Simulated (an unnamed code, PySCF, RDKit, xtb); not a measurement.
# Which structure has the formula AlNSO?, part 2 of 2

Only the formula AlNSO is given. Aim: find the structure of lowest free energy at 600 K, then its properties.

xtb, the unnamed code and PySCF; isolated molecules. The steps go on from the part before.

## (13) Frequencies after a tight-binding relaxation (GFN2-xTB)

Input file start.xyz:

```xyz
4
c162a
Al     1.236481     0.260576     1.254504
N      0.117787     0.440304    -0.212186
O     -1.568179    -1.127324    -1.461801
S     -0.898160     0.220301    -1.345597
```

Command:

```
$ xtb start.xyz --gfn 2 --ohess tight
```

Output, cut to the lines that bear on the results:

```text
* xtb version 6.7.1
[...]
          :  # basis functions                  28          :
[...]
          :  # electrons                        20          :
[...]
          :  Hamiltonian                  GFN2-xTB          :
[...]
          :  net charge                          0          :
          :  unpaired electrons                  0          :
[...]
   *** convergence criteria satisfied after 14 iterations ***
[...]
   *** GEOMETRY OPTIMIZATION CONVERGED AFTER 15 ITERATIONS ***
[...]
   *** convergence criteria satisfied after 3 iterations ***
[...]
         ::                     SUMMARY                     ::
         :::::::::::::::::::::::::::::::::::::::::::::::::::::
         :: total energy             -11.246863503556 Eh    ::
         :: gradient norm              0.000099179998 Eh/a0 ::
         :: HOMO-LUMO gap              0.875978841421 eV    ::
         ::.................................................::
         :: SCC energy               -11.308065684977 Eh    ::
         :: -> isotropic ES            0.044228707632 Eh    ::
         :: -> anisotropic ES          0.003832432905 Eh    ::
         :: -> anisotropic XC          0.002124056600 Eh    ::
         :: -> dispersion             -0.003281565093 Eh    ::
         :: repulsion energy           0.061202181421 Eh    ::
         :: add. restraining           0.000000000000 Eh    ::
         :: total charge               0.000000000000 e     ::
         :::::::::::::::::::::::::::::::::::::::::::::::::::::
[...]
        10        2.0000           -0.3321966              -9.0395 (HOMO)
        11                         -0.3000049              -8.1635 (LUMO)
[...]
     #   Z          covCN         q      C6AA      α(0)
     1  13          0.872     0.251   368.937    50.075
     2   7          1.699    -0.413    31.584     8.308
     3   8          0.860    -0.461    22.945     6.422
     4  16          1.862     0.624   118.170    18.296
[...]
molecular dipole:
                 x           y           z       tot (Debye)
 q only:        1.080       0.868       0.156
   full:        0.958       0.744       0.146       3.106
molecular quadrupole (traceless):
[...]
          | TOTAL ENERGY              -11.246863503556 Eh   |
          | TOTAL ENTHALPY            -11.232988285607 Eh   |
          | TOTAL FREE ENERGY         -11.267010497721 Eh   |
          | GRADIENT NORM               0.000098862769 Eh/α |
[...]
```

## (14) Electronic excitations (TD-PBE0/def2-SVPD)

An in-house driver calls PySCF's response routines at TD-PBE0/def2-SVPD; it has no typed input.

Output:

```text
coarse grid: 5400 points
cycle   1  E = -769.6443253234  dE =  5.819e-01  |g| = 8.040e-01  |ddm| = 2.638e+00
cycle   2  E = -768.8152914045  dE =  8.290e-01  |g| = 2.066e+00  |ddm| = 2.155e+00
cycle   3  E = -769.7096702693  dE = -8.944e-01  |g| = 5.553e-01  |ddm| = 1.705e+00
cycle   4  E = -769.7808987916  dE = -7.123e-02  |g| = 1.383e-01  |ddm| = 5.550e-01
cycle   5  E = -769.7852965465  dE = -4.398e-03  |g| = 1.793e-02  |ddm| = 1.230e-01
cycle   6  E = -769.7853784985  dE = -8.195e-05  |g| = 4.445e-03  |ddm| = 2.094e-02
cycle   7  E = -769.7853837518  dE = -5.253e-06  |g| = 4.950e-04  |ddm| = 5.615e-03
final grid: 45840 points
cycle   8  E = -769.8739191759  dE =  1.596e-05  |g| = 1.158e-02  |ddm| = 2.397e-02
cycle   9  E = -769.8736603296  dE =  2.588e-04  |g| = 3.551e-02  |ddm| = 3.495e-02
cycle  10  E = -769.8739481665  dE = -2.878e-04  |g| = 2.220e-03  |ddm| = 2.738e-02
cycle  11  E = -769.8739492054  dE = -1.039e-06  |g| = 6.068e-04  |ddm| = 2.107e-03
cycle  12  E = -769.8739492917  dE = -8.631e-08  |g| = 1.124e-04  |ddm| = 5.731e-04
cycle  13  E = -769.8739492951  dE = -3.356e-09  |g| = 1.916e-05  |ddm| = 1.570e-04
cycle  14  E = -769.8739492952  dE = -1.044e-10  |g| = 2.390e-06  |ddm| = 2.659e-05
converged SCF energy = -769.8739492952

Static polarisability (au): isotropic 73.535, principal 58.392 62.307 99.905

Singlet excitations
state   eV       nm        f      main configurations
  1   2.3185    534.8   0.01242   H->L 0.95
  2   3.1324    395.8   0.00044   H-1->L 0.89, H-2->L 0.08
  3   3.8356    323.2   0.00051   H-2->L 0.88
  4   4.7566    260.7   0.11611   H->L+1 0.77, H-3->L 0.16
  5   4.9317    251.4   0.21901   H-3->L 0.71, H->L+1 0.19
  6   5.0888    243.6   0.17373   H->L+2 0.91
  7   5.9156    209.6   0.06215   H-1->L+2 0.90
  8   5.9278    209.2   0.09106   H-1->L+1 0.82

Triplet excitations (Tamm-Dancoff, eV): 1.7321 2.5820 2.7182
```

The roots found:

```tsv
excited state	energy (eV)	strength
1	2.318	0.0124
2	3.132	0.0004
3	3.836	0.0005
4	4.757	0.1161
5	4.932	0.2190
6	5.089	0.1737
7	5.916	0.0621
8	5.928	0.0911
```

## (15) NMR shieldings (GIAO PBE0/pcSseg-1)

An in-house driver calls PySCF's response routines at GIAO PBE0/pcSseg-1; it has no typed input.

Output:

```text
coarse grid: 5400 points
cycle   1  E = -769.9406792478  dE =  6.107e-01  |g| = 8.533e-01  |ddm| = 2.356e+00
cycle   2  E = -769.0516521153  dE =  8.890e-01  |g| = 2.151e+00  |ddm| = 2.199e+00
cycle   3  E = -769.9960501805  dE = -9.444e-01  |g| = 6.211e-01  |ddm| = 1.909e+00
cycle   4  E = -770.0844862393  dE = -8.844e-02  |g| = 1.440e-01  |ddm| = 5.259e-01
cycle   5  E = -770.0889649980  dE = -4.479e-03  |g| = 2.201e-02  |ddm| = 1.006e-01
cycle   6  E = -770.0890705456  dE = -1.055e-04  |g| = 5.926e-03  |ddm| = 1.908e-02
cycle   7  E = -770.0890792837  dE = -8.738e-06  |g| = 9.288e-04  |ddm| = 6.496e-03
final grid: 45840 points
cycle   8  E = -770.1223281649  dE =  1.767e-05  |g| = 1.242e-02  |ddm| = 1.386e-02
cycle   9  E = -770.1220300766  dE =  2.981e-04  |g| = 3.890e-02  |ddm| = 3.307e-02
cycle  10  E = -770.1223595325  dE = -3.295e-04  |g| = 1.747e-03  |ddm| = 2.654e-02
cycle  11  E = -770.1223600731  dE = -5.406e-07  |g| = 5.992e-04  |ddm| = 1.358e-03
cycle  12  E = -770.1223601592  dE = -8.611e-08  |g| = 6.985e-05  |ddm| = 4.742e-04
cycle  13  E = -770.1223601601  dE = -8.697e-10  |g| = 2.747e-05  |ddm| = 7.404e-05
converged SCF energy = -770.1223601601

GIAO shielding tensors (ppm)
atom      isotropic    diamagn.    paramagn.     s11        s22        s33       span
  0 Al     503.568     791.401    -287.833    363.449    422.887    724.367    360.918
  1 N     -270.282     334.109    -604.391   -581.900   -228.068     -0.877    581.023
  2 O     -502.693     399.871    -902.564  -1159.165   -401.238     52.324   1211.488
  3 S     -279.101    1052.785   -1331.887   -725.405   -178.370     66.471    791.877
```

Isotropic shieldings, averaged over atoms that the bond graph makes equivalent (absolute, not shifts):

```tsv
atoms	shielding (ppm)
Al1	503.6
N2	-270.3
O3	-502.7
S4	-279.1
```

## (16) The cation at the same geometry (PBE0/def2-TZVPD)

Input file input.yaml:

```yaml
basis:
  gaussian: {orbitals: def2-TZVPD}
crystal:
  periodic: [false, false, false]
  atoms:
    - {symbol: Al, position_ang: [1.236481, 0.260576, 1.254504]}
    - {symbol: "N", position_ang: [0.117787, 0.440304, -0.212186]}
    - {symbol: O, position_ang: [-1.568179, -1.127324, -1.461801]}
    - {symbol: S, position_ang: [-0.898160, 0.220301, -1.345597]}
total_charge: 1
magnetization: {spin_polarized: true, initial_magnetization: 1}
hamiltonian: {xc: {name: PBE0}}
```

Command:

```
$ dft run input.yaml --threads 1 --pin off --max-ram 2610MiB --events-out events.jsonl --progress --plain --runs-dir runs
```

Output:

```text
Warning: RAYON_NUM_THREADS=1 ignored (pool sized by the plan → 1); use --threads N
Functional definition: PBE0
  name "PBE0"
  parameter a = 0.25
  parameter kappa = 0.804
  parameter beta = 0.06672455060314922
  exchange = (1 - a)*pbe_x(kappa = kappa, mu = beta*pi^2/3) + a*exact_x
  correlation = pbe_c(beta = beta)
972 factors; their error is unknown
mean field evaluation 1: about -20916.5981 eV, gradient 8.0e1 eV
mean field evaluation 2: about -20507.1177 eV, gradient 2.0e2 eV
mean field evaluation 4: about -20907.8820 eV, gradient 8.9e1 eV
mean field evaluation 8: about -20950.8639 eV, gradient 2.1e0 eV
mean field evaluation 16: about -20950.9663 eV, gradient 2.9e-2 eV
mean field evaluation 32: about -20950.6743 eV, gradient 2.1e0 eV
mean field -20950.96632825 eV, -769.9338114881 hartree, gradient 4.5e-5 eV, S^2 0.757015; 4 other end points of the search recorded, 0 dependent functions left out
reference -20950.96636248 eV, -769.9338127463 hartree; 22, 21 occupied and 144, 145 virtual orbitals, 972 factors
Total energy: -20950.96636248 eV, -769.9338127463 hartree
```

Wall time 16 s (1 thread of Arm Neoverse V2, shared host).

Difference from the parent: 8.93 eV.

## (17) The anion at the same geometry (PBE0/def2-TZVPD)

Input file input.yaml:

```yaml
crystal:
  periodic: [false, false, false]
  atoms:
    - symbol: Al
      position_ang: [1.236481, 0.260576, 1.254504]
    - symbol: N
      position_ang: [0.117787, 0.440304, -0.212186]
    - symbol: O
      position_ang: [-1.568179, -1.127324, -1.461801]
    - symbol: S
      position_ang: [-0.898160, 0.220301, -1.345597]
basis:
  gaussian:
    orbitals: def2-TZVPD
total_charge: -1
magnetization:
  spin_polarized: true
  initial_magnetization: 1
hamiltonian:
  xc: {name: PBE0}
scf:
  lower_state_search: "off"
```

Command:

```
$ dft run input.yaml --threads 1 --pin off --max-ram 2610MiB --events-out events.jsonl --progress --plain --runs-dir runs
```

Output, cut to the lines that bear on the results:

```text
Warning: RAYON_NUM_THREADS=1 ignored (pool sized by the plan → 1); use --threads N
Functional definition: PBE0
  name "PBE0"
[...]
972 factors; their error is unknown
[...]
mean field -20961.36476989 eV, -770.3159471701 hartree, gradient 4.5e-6 eV, S^2 0.762207; 0 other end points of the search recorded, 0 dependent functions left out
reference -20961.36480613 eV, -770.3159485021 hartree; 23, 22 occupied and 143, 144 virtual orbitals, 972 factors
Total energy: -20961.36480613 eV, -770.3159485021 hartree
Checks for a lower state left out: stability, starts, cluster_reference, orbital_swaps, neighbouring_geometries, increment
```

Run time: 7.2 s. Hardware: 1 thread of Arm Neoverse V2, shared host.

Parent less the species with the added electron: 1.47 eV.

## (18) The triplet at the same geometry (PBE0/def2-TZVPD)

Input file input.yaml:

```yaml
crystal:
  periodic: [false, false, false]
  atoms:
    - symbol: Al
      position_ang: [1.236481, 0.260576, 1.254504]
    - symbol: "N"
      position_ang: [0.117787, 0.440304, -0.212186]
    - symbol: O
      position_ang: [-1.568179, -1.127324, -1.461801]
    - symbol: S
      position_ang: [-0.898160, 0.220301, -1.345597]
basis:
  gaussian:
    orbitals: def2-TZVPD
total_charge: 0
magnetization:
  spin_polarized: true
  initial_magnetization: 2
hamiltonian:
  xc: pbe0
```

Command:

```
$ dft run input.yaml --threads 1 --pin off --max-ram 2610MiB --events-out events.jsonl --progress --plain --runs-dir runs
```

Output:

```text
Warning: RAYON_NUM_THREADS=1 ignored (pool sized by the plan → 1); use --threads N
Functional definition: PBE0
  name "PBE0"
  parameter a = 0.25
  parameter kappa = 0.804
  parameter beta = 0.06672455060314922
  exchange = (1 - a)*pbe_x(kappa = kappa, mu = beta*pi^2/3) + a*exact_x
  correlation = pbe_c(beta = beta)
972 factors; their error is unknown
mean field evaluation 1: about -20943.8734 eV, gradient 5.6e1 eV
mean field evaluation 2: about -20712.4090 eV, gradient 1.6e2 eV
mean field evaluation 4: about -20951.5122 eV, gradient 3.7e1 eV
mean field evaluation 8: about -20957.7921 eV, gradient 6.7e-1 eV
mean field evaluation 16: about -20957.8613 eV, gradient 5.8e-2 eV
mean field evaluation 32: about -20957.8652 eV, gradient 1.3e-3 eV
mean field evaluation 64: about -20956.6696 eV, gradient 1.0e1 eV
mean field -20957.86523254 eV, -770.1873415447 hartree, gradient 1.2e-5 eV, S^2 2.024548; 6 other end points of the search recorded, 0 dependent functions left out
reference -20957.86527007 eV, -770.1873429239 hartree; 23, 21 occupied and 143, 145 virtual orbitals, 972 factors
Total energy: -20957.86527007 eV, -770.1873429239 hartree
```

Wall time 36 s (1 thread of Arm Neoverse V2, shared host); peak memory 0.57 GiB.

It lies 2.03 eV above the singlet.

## (19) Stability of the closed-shell solution (PBE0/def2-SVP)

Input file job.py:

```python
from pyscf import gto, dft

system = gto.M(
    atom=[
    ('Al', (1.236481, 0.260576, 1.254504)),
    ('N', (0.117787, 0.440304, -0.212186)),
    ('O', (-1.568179, -1.127324, -1.461801)),
    ('S', (-0.898160, 0.220301, -1.345597)),
],
    max_memory=1860,
    verbose=3,
    basis='def2-svp',
    charge=0,
)

mf = dft.RKS(system)
mf.xc = 'pbe0'
mf = mf.density_fit(auxbasis='def2-universal-jkfit')
mf.grids.level = 3
mf.max_cycle = 100
mf.kernel()
if not mf.converged:
    mf = mf.newton().run(mf.mo_coeff, mf.mo_occ)

e_final = mf.e_tot
print('E = %.10f Eh' % e_final)
mo_i, mo_e, stable_i, stable_e = mf.stability(internal=True, external=True, return_status=True)
print('stable: internal', stable_i, 'external', stable_e)
```

Command:

```
$ OMP_NUM_THREADS=1 python job.py
```

Output:

```text
converged SCF energy = -769.852407439545
E = -769.8524074395 Eh
<class 'pyscf.df.df_jk.DFRKS'> wavefunction is stable in the internal stability analysis
<class 'pyscf.df.df_jk.DFRKS'> wavefunction is stable in the real -> complex stability analysis
<class 'pyscf.df.df_jk.DFRKS'> wavefunction is stable in the RHF/RKS -> UHF/UKS stability analysis
stable: internal True external True
```

## (20) Results

This closing draws on all 2 parts.

| quantity | value |
| --- | --- |
| lowest structure found | O=S=[N][Al], singlet, Cs |
| next finalist | N#S[O][Al], singlet, 4.1 kcal/mol higher in G |
| share at equilibrium, among the finalists | 96.9 % |
| funnel | 33 starts, 18 minima at GFN2-xTB, 11 screening runs, 5 relaxed, 3 ranked |
| harmonic wavenumbers, lowest and highest (BLYP-D3(BJ)/def2-SVP) | 55 and 1227 cm⁻¹ |
| rotational constants, same geometry | 0.8206, 0.07344, 0.06741 cm⁻¹ |
| dipole moment (PBE0/def2-TZVPD) | 2.20 D |
| HOMO energy (PBE0/def2-TZVPD) | -6.95 eV |
| LUMO energy (PBE0/def2-TZVPD) | -3.32 eV |
| HOMO–LUMO gap (PBE0/def2-TZVPD) | 3.63 eV |
| lowest excitation (TD-PBE0/def2-SVPD) | 2.32 eV (f = 0.012) |
| strongest of the states computed, same level | 4.93 eV (f = 0.219) |
| lowest triplet excitation, same level, Tamm-Dancoff | 1.73 eV |
| vertical ionisation energy | 8.93 eV |
| vertical electron affinity | 1.47 eV |
| vertical triplet less singlet | +2.03 eV |

In words: The lowest structure found is `O=S=[N][Al]`. Among the finalists first place is clear (4.1 kcal/mol); structures outside the list aren't covered. MP2/def2-TZVPP already puts its bonding pattern lowest among the structures in one piece; BLYP-D3(BJ)/def2-SVP favours the singlet N#S[O][Al]; HF/def2-TZVPP favours the triplet [N]1=[S@@]2[O][Al]12. A large T1 diagnostic among the finalists warns that one reference determinant may not suffice. It concerns: the winner; the finalist N#S[O][Al] (singlet). The search is not exhaustive (a finite list of starts, one conformer a finalist), so a lower isomer can't be ruled out.
